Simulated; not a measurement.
# ZrFe2P3: what a guessed cell relaxes into

Where does this trial cell of ZrFe2P3 go when cell and atoms are let free?

Method: DFT PBE, scalar-relativistic, plane waves, PAW.

## 1. The system as given

Symmetry: P-3m1, No. 164, trigonal system. The conventional cell has a = 3.524 Å, b = 3.524 Å, c = 8.699 Å, α = 90.00°, β = 90.00°, γ = 120.00°. Zr (site symmetry -3m) has 6 P at 2.60 Å in its first shell of neighbours. Fe (site symmetry 3m) is surrounded by 6 P at 2.45 Å. P (site symmetry 3m) has 3 Fe at 2.45 Å and 3 Zr at 2.60 Å in its first shell of neighbours. P (site symmetry -3m) has 6 Fe at 2.45 Å in its first shell of neighbours.

Coordinates:

```cif
data_structure
_symmetry_space_group_name_H-M 'P 1'
_symmetry_Int_Tables_number 1
_cell_length_a 3.5236
_cell_length_b 3.5236
_cell_length_c 8.6991
_cell_angle_alpha 90.000
_cell_angle_beta 90.000
_cell_angle_gamma 120.000
_cell_volume 93.54
loop_
_atom_site_label
_atom_site_type_symbol
_atom_site_fract_x
_atom_site_fract_y
_atom_site_fract_z
_atom_site_occupancy
Zr1 Zr 0.00000 0.00000 0.50000 1
Fe1 Fe 0.33333 0.66667 0.84306 1
Fe2 Fe 0.66667 0.33333 0.15694 1
P1 P 0.66667 0.33333 0.68612 1
P2 P 0.00000 0.00000 0.00000 1
P3 P 0.33333 0.66667 0.31388 1
```

A structure generator made this guess: close-packed anion layers stacked ABC|A, with sites between them filled layer by layer (P-3m1, No. 164). Its size is a rough estimate.

## 2. Probe: one point on a coarse mesh

input.yaml

```yaml
crystal:
  lattice:
    - [3.52360825, 0.0, 0.0]
    - [-1.76180413, 3.05153426, 0.0]
    - [0.0, 0.0, 8.69912606]
  atoms:
    - { symbol: Zr, position: [0.0, 0.0, 0.5] }
    - { symbol: Fe, position: [0.33333333, 0.66666667, 0.84305948], spin: 4.0 }
    - { symbol: Fe, position: [0.66666667, 0.33333333, 0.15694052], spin: 4.0 }
    - { symbol: P, position: [0.66666667, 0.33333333, 0.68611896] }
    - { symbol: P, position: [0.0, 0.0, 0.0] }
    - { symbol: P, position: [0.33333333, 0.66666667, 0.31388104] }
basis:
  ecutwfc: 420
kpoints:
  mp_grid: { grid: [6, 6, 2] }
hamiltonian:
  xc: pbe
scf:
  occupations: { method: gaussian, width: 0.1 }
  lower_state_search: "off"
output:
  forces: true
  stress: true
  eigenvalues: true
  populations: true
magnetization:
  spin_polarized: true
```

Run with:

```console
dft run input.yaml --threads 1 --pin off --max-ram 2560MiB --backend cpu --events-out ev --progress --plain --runs-dir out
```

Standard output, shortened:

```text
[...]
SCF converged after 16 iterations
Magnetization: 5.9490 μB (32.4745 up, 26.5255 down)
Absolute magnetization: 6.0958 μB (∫|ρ↑−ρ↓|, with the PAW one-centre terms)
Spin contamination: 0.1950 ħ² per cell (⟨S²⟩ above its minimum at these occupations)
Per-site moments (μB) at R_I (Å): [(0.16208212852984719, 1.0725000106011937), (2.6329678686965843, 1.0106249957723143), (2.6329678686965834, 1.0106249957723143), (0.06097741305349467, 1.0106249957723143), (0.0043012565758177804, 1.0106249957723143), (0.06097741305349428, 1.0106249957723143)]
Free energy (F): -15413.892622 eV
[...]
E sigma→0 (E₀):  -15413.877629 eV
Entropy (-TS):   -0.029988 eV (-4.998 meV/atom)
Fermi energy:    12.956806 eV
[...]
--- Forces (eV/Å), atoms counted from 1 ---
  atom   1  Zr    -0.00000000    -0.00000000     0.00000000
  atom   2  Fe    -0.00000000     0.00000000    -0.69992418
  atom   3  Fe     0.00000000    -0.00000000     0.69992418
  atom   4  P      0.00000000    -0.00000000     1.03041786
  atom   5  P      0.00000000     0.00000000    -0.00000000
  atom   6  P     -0.00000000     0.00000000    -1.03041786
[...]
--- Stress (GPa, compression-positive) ---
        0.132993      -0.000000       0.000000
        0.000000       0.132993      -0.000000
        0.000000      -0.000000      -2.527600
  P = ⅓ Tr σ = -0.7539 GPa (-7.539 kbar)
--- Band table (eV; the first three rows and the last of 28) ---
[...]
--- Löwdin populations: 6 sites ---
  site symbol       q [e]    m [muB]
     0     Zr     11.6743     0.2750
     1     Fe     15.3452     2.6831
     2     Fe     15.3452     2.6831
     3      P      5.3760     0.1415
     4      P      5.4278     0.0287
     5      P      5.3760     0.1415
  spilling = 0.007719 (of n_electrons = 59.000000)
```

Wall time 22 s (1 thread of Intel Xeon at 2.50GHz (Skylake/Cascade Lake), shared host); peak memory 0.45 GiB.

Per atom:

```tsv
atom	moment in the atom's sphere (μB)	Löwdin electrons
Zr1	0.16	11.67
Fe2	2.63	15.35
Fe3	2.63	15.35
P4	0.06	5.38
P5	0.00	5.43
P6	0.06	5.38
```

The Löwdin counts miss 0.46 of the 59 electrons, which the atomic orbitals do not span, so they are no charges.

From the probe: pressure -0.8 GPa, largest force 1.03 eV/Å, gap on this mesh none (metal). A guess like this is first relaxed loosely on the coarse mesh.

## 3. A loose first relaxation

Changes to input.yaml since step 2:

```diff
@@ -28 +28,6 @@
   spin_polarized: true
+relax:
+  adjacent_minimum: "off"
+  f_tol: 0.04
+  max_steps: 70
+  cell: { stress_tol: 0.4 }
```

Run with:

```console
dft run input.yaml --threads 1 --pin off --max-ram 2560MiB --backend cpu --events-out ev --progress --plain --runs-dir out
```

Standard output:

```text
Warning: RAYON_NUM_THREADS=1 ignored (pool sized by the plan → 1); use --threads N
Engine: dft, x86_64-unknown-linux-gnu
Pseudopotentials: kind: paw
Pseudopotential: Zr, paw, valence charge 12, recommended cutoff 420 eV (normal), Zr.paw
Pseudopotential: Fe, paw, valence charge 16, recommended cutoff 420 eV (normal), Fe.paw
Pseudopotential: P, paw, valence charge 5, recommended cutoff 420 eV (normal), P.paw
Functional definition: PBE
  parameter kappa = 0.804
  parameter beta = 0.06672455060314922
  exchange = pbe_x(kappa = kappa, mu = beta*pi^2/3)
  correlation = pbe_c(beta = beta)
Crystal: 6 atoms, lattice volume = 93.537 Å³
Basis set: ecut = 420 eV, 1823 PW (Γ), exchange–correlation on 48×48×120 points (8 copies of the dense FFT grid, shifted against one another)
Bands: 41, of which v1, the nominal top of the filled ones, is band 30 counted from 1 (29 counted from 0)
Symmetry: 12 space group operations
Space group: P-3m1 (ITA 164), of the structure as read, at distance tolerance 4.5e-5 Å
Magnetic group: BNS 164.85 (UNI 1315), of the structure as read, at distance tolerance 4.5e-5 Å
k-points: 14 of 72
Non-local potential: Zr, projectors of the file, l = 0: 3, l = 1: 2, l = 2: 2, l = 3: 2
Non-local potential: Fe, projectors of the file, l = 0: 3, l = 1: 2, l = 2: 3, l = 3: 1
Non-local potential: P, projectors of the file, l = 0: 2, l = 1: 2, l = 2: 2
PAW form: soft (Blöchl's): semilocal exchange-correlation on the pseudo side does not see the compensation charge
PAW one-centre angular grid: Zr, 590 points (default); XC on 64 Gauss nodes
PAW one-centre angular grid: Fe, 590 points (default); XC on 64 Gauss nodes
PAW one-centre angular grid: P, 110 points (default); XC on 64 Gauss nodes
Initial density: superposition of atomic densities (chi_scale 0.1, normalization cell, long waves kept (reshape's long-wave potential 0.66 eV rms))
Starting moments: Σ|m| = 8 μB on 2 of 6 sites
Initial wavefunctions: pseudopotential atomic-orbital guess
Functional: x = pbe(κ = 0.804, μ = 0.2195149727645171), c = pbe(β = 0.06672455060314922)
SCF iter   1: F=—  HF=-15423.603676 eV  |F-HF|=—  |Δ(HF+E_count)|=         —  Δρ=1.27e-1 (↑1.27e-1 ↓9.86e-2)  dr2=1.82e2  dr2_m=3.08e-1  M=7.119 μB ∫|m|=7.912 μB  β_m=0.30  ethr=3.10e-3  ⟨swp⟩=7.6  Hψ=4986  notcnv=0
preconditioner: auto → Kerker (q_TF=auto, 2.527 Å⁻¹)  [metal: Δε(μ)=0.049 eV  Ē_g=7.128 eV  σ=0.100 eV  W_gap=0.27  n_scr=36 (ndim 8)  ℏωp=22.7 eV  f_vac=0.000  D(μ)=4.64/eV (n_scr^D=50)]
spin=Collinear: Kerker preconditioning applied to the charge; magnetization (m = ρ↑ − ρ↓) channel mixes plain (no charge-response kernel on spin).
SCF iter   2: F=—  HF=-15416.953479 eV  |F-HF|=—  |Δ(HF+E_count)|=    6.65e0  Δρ=1.24e-1 (↑3.61e-2 ↓1.24e-1)  dr2=2.28e1  dr2_m=2.92e0  M=5.258 μB ∫|m|=5.685 μB  β_m=0.30  ethr=3.10e-3  ⟨swp⟩=4.0  Hψ=3029  notcnv=0  defer=66
SCF iter   3: F=—  HF=-15415.501740 eV  |F-HF|=—  |Δ(HF+E_count)|=    1.45e0  Δρ=5.35e-2 (↑5.35e-2 ↓3.05e-2)  dr2=3.22e1  dr2_m=1.43e-1  M=7.235 μB ∫|m|=7.649 μB  β_m=0.30  ethr=3.10e-3  ⟨swp⟩=3.0  Hψ=2664  notcnv=0  defer=82
SCF iter   4: F=—  HF=-15413.748061 eV  |F-HF|=—  |Δ(HF+E_count)|=    1.75e0  Δρ=5.11e-2 (↑2.93e-2 ↓5.11e-2)  dr2=1.21e0  dr2_m=1.30e0  M=6.318 μB ∫|m|=6.569 μB  β_m=0.30  ethr=3.10e-3  ⟨swp⟩=3.0  Hψ=1821  notcnv=0  defer=77
SCF iter   5: F=—  HF=-15413.744058 eV  |F-HF|=—  |Δ(HF+E_count)|=   4.00e-3  Δρ=4.05e-2 (↑2.74e-2 ↓4.05e-2)  dr2=4.75e-1  dr2_m=9.58e-1  M=6.178 μB ∫|m|=6.386 μB  β_m=0.30  ethr=2.04e-3  ⟨swp⟩=2.2  Hψ=1763  notcnv=0  defer=85
Mixer restart at iter 5: flushing history
spin-set hold released at iteration 5 (the charge has settled, or the pull on large starting moments outlasts its swing): the magnetisation degrees of freedom join the quasi-Newton model from the next iteration; the mixer history was flushed
SCF iter   6: F=—  HF=-15413.797128 eV  |F-HF|=—  |Δ(HF+E_count)|=   5.31e-2  Δρ=2.57e-2 (↑2.37e-2 ↓2.57e-2)  dr2=1.08e-1  dr2_m=5.05e-1  M=6.204 μB ∫|m|=6.402 μB  β_m=0.64  ethr=8.04e-4  ⟨swp⟩=2.0  Hψ=1299  notcnv=0  defer=85
SCF iter   7: F=—  HF=-15414.094517 eV  |F-HF|=—  |Δ(HF+E_count)|=   2.97e-1  Δρ=5.19e-2 (↑7.24e-3 ↓5.19e-2)  dr2=3.60e0  dr2_m=5.31e-1  M=5.283 μB ∫|m|=5.508 μB  β_m=0.32  ethr=1.83e-4  ⟨swp⟩=2.5  Hψ=2267  notcnv=0  defer=85  recentre
SCF iter   8: F=—  HF=-15413.894178 eV  |F-HF|=—  |Δ(HF+E_count)|=   2.00e-1  Δρ=1.07e-2 (↑1.07e-2 ↓2.30e-3)  dr2=1.73e-1  dr2_m=1.73e-2  M=6.134 μB ∫|m|=6.298 μB  β_m=0.40  ethr=1.83e-4  ⟨swp⟩=2.5  Hψ=2388  notcnv=0  defer=83
SCF iter   9: F=—  HF=-15413.893129 eV  |F-HF|=—  |Δ(HF+E_count)|=   1.05e-3  Δρ=2.91e-3 (↑1.60e-3 ↓2.91e-3)  dr2=2.57e-2  dr2_m=1.02e-3  M=5.970 μB ∫|m|=6.121 μB  β_m=0.51  ethr=1.83e-4  ⟨swp⟩=2.0  Hψ=1444  notcnv=0  defer=83
SCF iter  10: F=—  HF=-15413.892584 eV  |F-HF|=—  |Δ(HF+E_count)|=   5.45e-4  Δρ=4.30e-4 (↑3.65e-4 ↓4.30e-4)  dr2=6.00e-4  dr2_m=3.51e-5  M=5.949 μB ∫|m|=6.095 μB  β_m=0.61  ethr=4.35e-5  ⟨swp⟩=1.0  Hψ=1067  notcnv=0  defer=83
SCF iter  11: F=—  HF=-15413.892620 eV  |F-HF|=—  |Δ(HF+E_count)|=   3.55e-5  Δρ=3.21e-4 (↑1.97e-4 ↓3.21e-4)  dr2=4.61e-4  dr2_m=2.06e-5  M=5.949 μB ∫|m|=6.095 μB  β_m=0.74  ethr=1.02e-6  ⟨swp⟩=2.1  Hψ=1463  notcnv=0  defer=83
SCF iter  12: F=—  HF=-15413.892625 eV  |F-HF|=—  |Δ(HF+E_count)|=   5.44e-6  Δρ=7.25e-5 (↑7.25e-5 ↓6.75e-5)  dr2=3.66e-5  dr2_m=1.90e-6  M=5.947 μB ∫|m|=6.092 μB  β_m=0.87  ethr=7.81e-7  ⟨swp⟩=1.1  Hψ=1068  notcnv=0  defer=83
SCF iter  13: F=—  HF=-15413.892623 eV  |F-HF|=—  |Δ(HF+E_count)|=   1.75e-6  Δρ=1.21e-4 (↑2.50e-5 ↓1.21e-4)  dr2=2.66e-5  dr2_m=2.28e-6  M=5.950 μB ∫|m|=6.095 μB  β_m=0.93  ethr=6.20e-8  ⟨swp⟩=2.0  Hψ=1532  notcnv=0  defer=83
SCF iter  14: F=—  HF=-15413.892622 eV  |F-HF|=—  |Δ(HF+E_count)|=   7.02e-7  Δρ=3.78e-5 (↑8.29e-6 ↓3.78e-5)  dr2=2.84e-6  dr2_m=2.24e-7  M=5.949 μB ∫|m|=6.094 μB  β_m=0.92  ethr=4.52e-8  ⟨swp⟩=1.0  Hψ=1068  notcnv=0  defer=83
SCF iter  15: F=—  HF=-15413.892622 eV  |F-HF|=—  |Δ(HF+E_count)|=   8.04e-8  Δρ=9.84e-6 (↑2.07e-6 ↓9.84e-6)  dr2=1.57e-7  dr2_m=1.54e-8  M=5.949 μB ∫|m|=6.094 μB  β_m=0.96  ethr=4.81e-9  ⟨swp⟩=1.5  Hψ=1116  notcnv=0  defer=83
SCF iter  16: F=-15413.892622 eV  HF=-15413.892622 eV  |F-HF|=4.49e-9  |Δ(HF+E_count)|=   4.55e-9  Δρ=2.02e-6 (↑7.41e-7 ↓2.02e-6)  dr2=7.15e-9  dr2_m=8.71e-10  M=5.949 μB ∫|m|=6.094 μB  ethr=1.69e-10  ⟨swp⟩=12.1  Hψ=4788  notcnv=0
SCF 1 converged in 16 iterations: F = -15413.892622 eV  dr2 = 7.15e-9
relax step   1: F+E_penalty+E_count = -15413.89262241 eV  Δ(F+E_penalty+E_count) = +0.000e0 eV  max|allowed force component| = 1.030e0 eV/Å  Δτ_max = 0.0000 Å  P = -0.754 GPa  Ω = 93.537 Å³  (16 SCF iters, dr2 threshold 1.00e-7 eV, accepted)
[... from here on, the SCF cycles and remarks between the steps are left out ...]
relax step   2: F+E_penalty+E_count = -15414.03093523 eV  Δ(F+E_penalty+E_count) = -1.383e-1 eV  max|allowed force component| = 6.706e-1 eV/Å  Δτ_max = 0.0780 Å  P = -3.330 GPa  Ω = 93.665 Å³  energy of the carried Pulay correction = -3.130e-5 eV  (13 SCF iters, dr2 threshold 6.00e-7 eV, accepted)
relax step   3: F+E_penalty+E_count = -15414.58724793 eV  Δ(F+E_penalty+E_count) = -5.563e-1 eV  max|allowed force component| = 8.642e-1 eV/Å  Δτ_max = 0.1395 Å  P = -7.401 GPa  Ω = 88.563 Å³  energy of the carried Pulay correction = +1.251e-3 eV  (19 SCF iters, dr2 threshold 6.00e-7 eV, accepted)
relax step   4: F+E_penalty+E_count = -15414.64571480 eV  Δ(F+E_penalty+E_count) = -5.847e-2 eV  max|allowed force component| = 7.386e-1 eV/Å  Δτ_max = 0.1367 Å  P = +9.520 GPa  Ω = 80.316 Å³  energy of the carried Pulay correction = +3.483e-3 eV  (12 SCF iters, dr2 threshold 6.00e-7 eV, accepted)
relax step   5: F+E_penalty+E_count = -15414.79075505 eV  Δ(F+E_penalty+E_count) = -1.450e-1 eV  max|allowed force component| = 1.200e-1 eV/Å  Δτ_max = 0.0489 Å  P = -2.152 GPa  Ω = 84.860 Å³  energy of the carried Pulay correction = +2.227e-3 eV  (15 SCF iters, dr2 threshold 6.00e-7 eV, accepted)
relax step   6: F+E_penalty+E_count = -15414.81041924 eV  Δ(F+E_penalty+E_count) = -1.966e-2 eV  max|allowed force component| = 4.949e-2 eV/Å  Δτ_max = 0.0263 Å  P = -0.635 GPa  Ω = 84.255 Å³  energy of the carried Pulay correction = +2.391e-3 eV  (12 SCF iters, dr2 threshold 6.00e-7 eV, accepted)
relax step   7: F+E_penalty+E_count = -15414.81340291 eV  Δ(F+E_penalty+E_count) = -2.984e-3 eV  max|allowed force component| = 7.348e-2 eV/Å  Δτ_max = 0.0081 Å  P = -0.239 GPa  Ω = 83.911 Å³  energy of the carried Pulay correction = +2.484e-3 eV  (10 SCF iters, dr2 threshold 6.00e-7 eV, accepted)
relax step   8: F+E_penalty+E_count = -15414.81516584 eV  Δ(F+E_penalty+E_count) = -1.763e-3 eV  max|allowed force component| = 2.449e-2 eV/Å  Δτ_max = 0.0509 Å  P = +0.707 GPa  Ω = 82.880 Å³  energy of the carried Pulay correction = +2.767e-3 eV  (12 SCF iters, dr2 threshold 6.00e-7 eV, accepted)
relax step   9: F+E_penalty+E_count = -15414.81737061 eV  Δ(F+E_penalty+E_count) = -2.205e-3 eV  max|allowed force component| = 3.438e-2 eV/Å  Δτ_max = 0.0233 Å  P = +0.069 GPa  Ω = 83.460 Å³  energy of the carried Pulay correction = +2.607e-3 eV  (11 SCF iters, dr2 threshold 6.00e-7 eV, accepted)
relax step  10: F+E_penalty+E_count = -15414.81534231 eV  Δ(F+E_penalty+E_count) = +2.028e-3 eV  max|allowed force component| = 3.366e-2 eV/Å  Δτ_max = 0.0000 Å  P = +0.071 GPa  Ω = 83.460 Å³  stress off target by 9.61e-2 GPa  SCF on the basis re-selected at this cell (its energy is not comparable with the rows above)  (7 SCF iters)
basis re-selected at this cell: Δ(F+E_penalty+E_count) = +2.028e-3 eV, ΔP = +0.001 GPa vs the last step (what re-selecting the basis moved, of the pressure what is left beyond the Pulay correction that the steps carried, after the strain that the cell walked since its last selection, with what the two solves' SCF thresholds leave and, on support functions, any second-order correction that the steps lacked; it is no measure of the basis error at this ecutwfc). The dense FFT grid was sized anew with the basis: this SCF ran on 24×24×54 points, the steps before it on 24×24×60, so part of this shift can come from that change (see relax.cell in the input reference). This SCF's stress stands 9.61e-2 GPa from its target on what of the cell is left free (relax.cell.stress_tol is 4.00e-1 GPa) and its largest allowed force component is 3.37e-2 eV/Å (relax.f_tol is 4.00e-2 eV/Å): within both
SCF converged after 7 iterations
Magnetization: -0.0000 μB (29.5000 up, 29.5000 down)
Absolute magnetization: 0.0000 μB (∫|ρ↑−ρ↓|, with the PAW one-centre terms)
Spin contamination: 0.0000 ħ² per cell (⟨S²⟩ above its minimum at these occupations)
Per-site moments (μB) at R_I (Å): [(1.1029918887353788e-6, 1.0843219405438624), (-9.253137266988132e-6, 0.914149840960188), (-9.25313726697123e-6, 0.914149840960188), (-2.6041195574348363e-7, 0.914149840960188), (-1.5764822177913946e-7, 1.0096930233384454), (-2.60411955549798e-7, 0.914149840960188)]
Free energy (F): -15414.815342 eV
Harris-Foulkes:  -15414.815342 eV  (|F-HF|=3.38e-10)
Internal energy: -15414.792754 eV  (E = F + TS)
E sigma→0 (E₀):  -15414.804048 eV
Entropy (-TS):   -0.022588 eV (-3.765 meV/atom)
Fermi energy:    14.868637 eV
--- Per-component energies (eV) ---
  E_band       = -514.634027
  E_kinetic    = 1267.415621
  E_local      = -6393.281486  (includes V_loc(G=0)·N_el)
  E_nonlocal   = 611.849097
  E_hartree    = 2692.961884
  E_xc         = -589.341992
  E_vxc        = -687.032548  (∫ρ·V_xc dr)
  E_paw        = -7393.438671  (= ΣΔE_a)
  E_vpaw       = -699.508281  (= ΣTr[D̂ρ^β])
  E_aug_tail   = 0.001725  (compensation charges beyond the density's cutoff)
  E_ewald      = -5610.958932
  E_smearing   = -0.022588  (= −TS)
  E_closure    = -0.000000  (closes the sum)
  Σ components = -15414.815342   (vs F -15414.815342, Δ=0.00e0)
--- Forces (eV/Å), atoms counted from 1 ---
  atom   1  Zr     0.00000000     0.00000000     0.00000000
  atom   2  Fe     0.00000000     0.00000000     0.03365528
  atom   3  Fe    -0.00000000    -0.00000000    -0.03365528
  atom   4  P     -0.00000000    -0.00000000    -0.00807404
  atom   5  P     -0.00000000    -0.00000000     0.00000000
  atom   6  P      0.00000000     0.00000000     0.00807404
  max |Σ_I F_I| component: 3.24e-17 eV/Å
--- Stress (GPa, compression-positive) ---
        0.096051      -0.000000      -0.000000
       -0.000000       0.096051      -0.000000
       -0.000000      -0.000000       0.020398
  P = ⅓ Tr σ = 0.0708 GPa (0.708 kbar)
--- Band table (eV; the first three rows and the last of 28) ---
  k-point 0 ↑: bands = ["-71.8070", "-71.8063", "-37.9251", "-37.9208", "-37.9208", "-37.9191", "-37.9191", "-37.9165", "-34.2505", "-12.4957", "-12.1556", "-12.1556", "0.9090", "2.9009", "4.3394", "10.1475", "10.3242", "10.6311", "10.6311", "10.8469", "10.8469", "13.0218", "13.0218", "13.8191", "13.8191", "14.1715", "14.3820", "14.3820", "14.7430", "15.2849", "15.2849", "15.7753", "16.0833", "16.0833", "17.0613", "18.3191", "18.3191", "19.0643", "19.0643", "19.7734", "20.8580"]
[... 3 lines left out ...]
--- Relaxed structure (9 steps of the walk, 9 accepted, 1 SCFs on fresh bases) ---
  F+E_penalty+E_count = -15414.81534231 eV   max|allowed force component| = 3.366e-2 eV/Å   (the final SCF, on the basis selected at the relaxed cell)
  cell:  # Å, volume = 83.4601 Å³
    - [3.5538934637794224, 2.9115628068716692e-9, -1.490150058918196e-17]
    - [-1.7769467344111987, 3.0777620205206704, 2.035582833044641e-17]
    - [-3.6789002341911255e-17, 3.678900219928835e-17, 7.630259946352884]
  atoms:
    - { symbol: Zr, position: [3.851859888774472e-33, 0.0, 0.5] }
    - { symbol: Fe, position: [0.3333333333333333, 0.6666666666666666, 0.8250801375371131] }
    - { symbol: Fe, position: [0.6666666666666666, 0.33333333333333337, 0.174919862462887] }
    - { symbol: P, position: [0.6666666666666666, 0.33333333333333337, 0.7153407315417865] }
    - { symbol: P, position: [3.997077313009838e-34, -5.916890266209394e-35, -2.991203019726342e-19] }
    - { symbol: P, position: [0.3333333333333333, 0.6666666666666666, 0.2846592684582137] }
--- Löwdin populations: 6 sites ---
  site symbol       q [e]    m [muB]
     0     Zr     11.6971     0.0000
     1     Fe     15.7454    -0.0000
     2     Fe     15.7454    -0.0000
     3      P      5.0027    -0.0000
     4      P      5.2397    -0.0000
     5      P      5.0027    -0.0000
  spilling = 0.009614 (of n_electrons = 59.000000)
```

Run time: 3.4 min. Hardware: 1 thread of Intel Xeon at 2.50GHz (Skylake/Cascade Lake), shared host; peak memory 0.48 GiB.

Relaxation path:

```
step  energy from step 1 (eV/cell)  largest force component (eV/Å)  pressure (GPa)  volume (Å³)
   1                        0.0000                          1.0304           -0.75        93.54
   2                       -0.1383                          0.6706           -3.33        93.66
   3                       -0.6946                          0.8642           -7.40        88.56
   4                       -0.7531                          0.7386            9.52        80.32
   5                       -0.8981                          0.1200           -2.15        84.86
   6                       -0.9178                          0.0495           -0.63        84.26
   7                       -0.9208                          0.0735           -0.24        83.91
   8                       -0.9225                          0.0245            0.71        82.88
   9                       -0.9247                          0.0344            0.07        83.46
  10                       -0.9227                          0.0337            0.07        83.46
```

Step 1 is the start. Step 10 repeats the geometry before it on a plane-wave basis chosen anew for that cell, so its energy need not be comparable with the rows above.

|  | before | after | change |
| --- | --- | --- | --- |
| a (Å) | 3.524 | 3.554 | +0.9 % |
| b (Å) | 3.524 | 3.554 | +0.9 % |
| c (Å) | 8.699 | 7.630 | -12.3 % |
| volume (Å³/atom) | 15.59 | 13.91 | -10.8 % |
| shortest distance (Å) | 2.450 | 2.216 | -9.5 % |
| space group (0.01 Å) | P-3m1 | P-3m1 | same |

The run keeps the 12 symmetry operations of the start, so it could not have lowered the symmetry.

Site by site:

```tsv
atom	Löwdin electrons
Zr1	11.70
Fe2	15.75
Fe3	15.75
P4	5.00
P5	5.24
P6	5.00
```

The Löwdin counts miss 0.57 of the 59 electrons, which the atomic orbitals do not span, so they are no charges.

(Continued in part 2 of 2.)
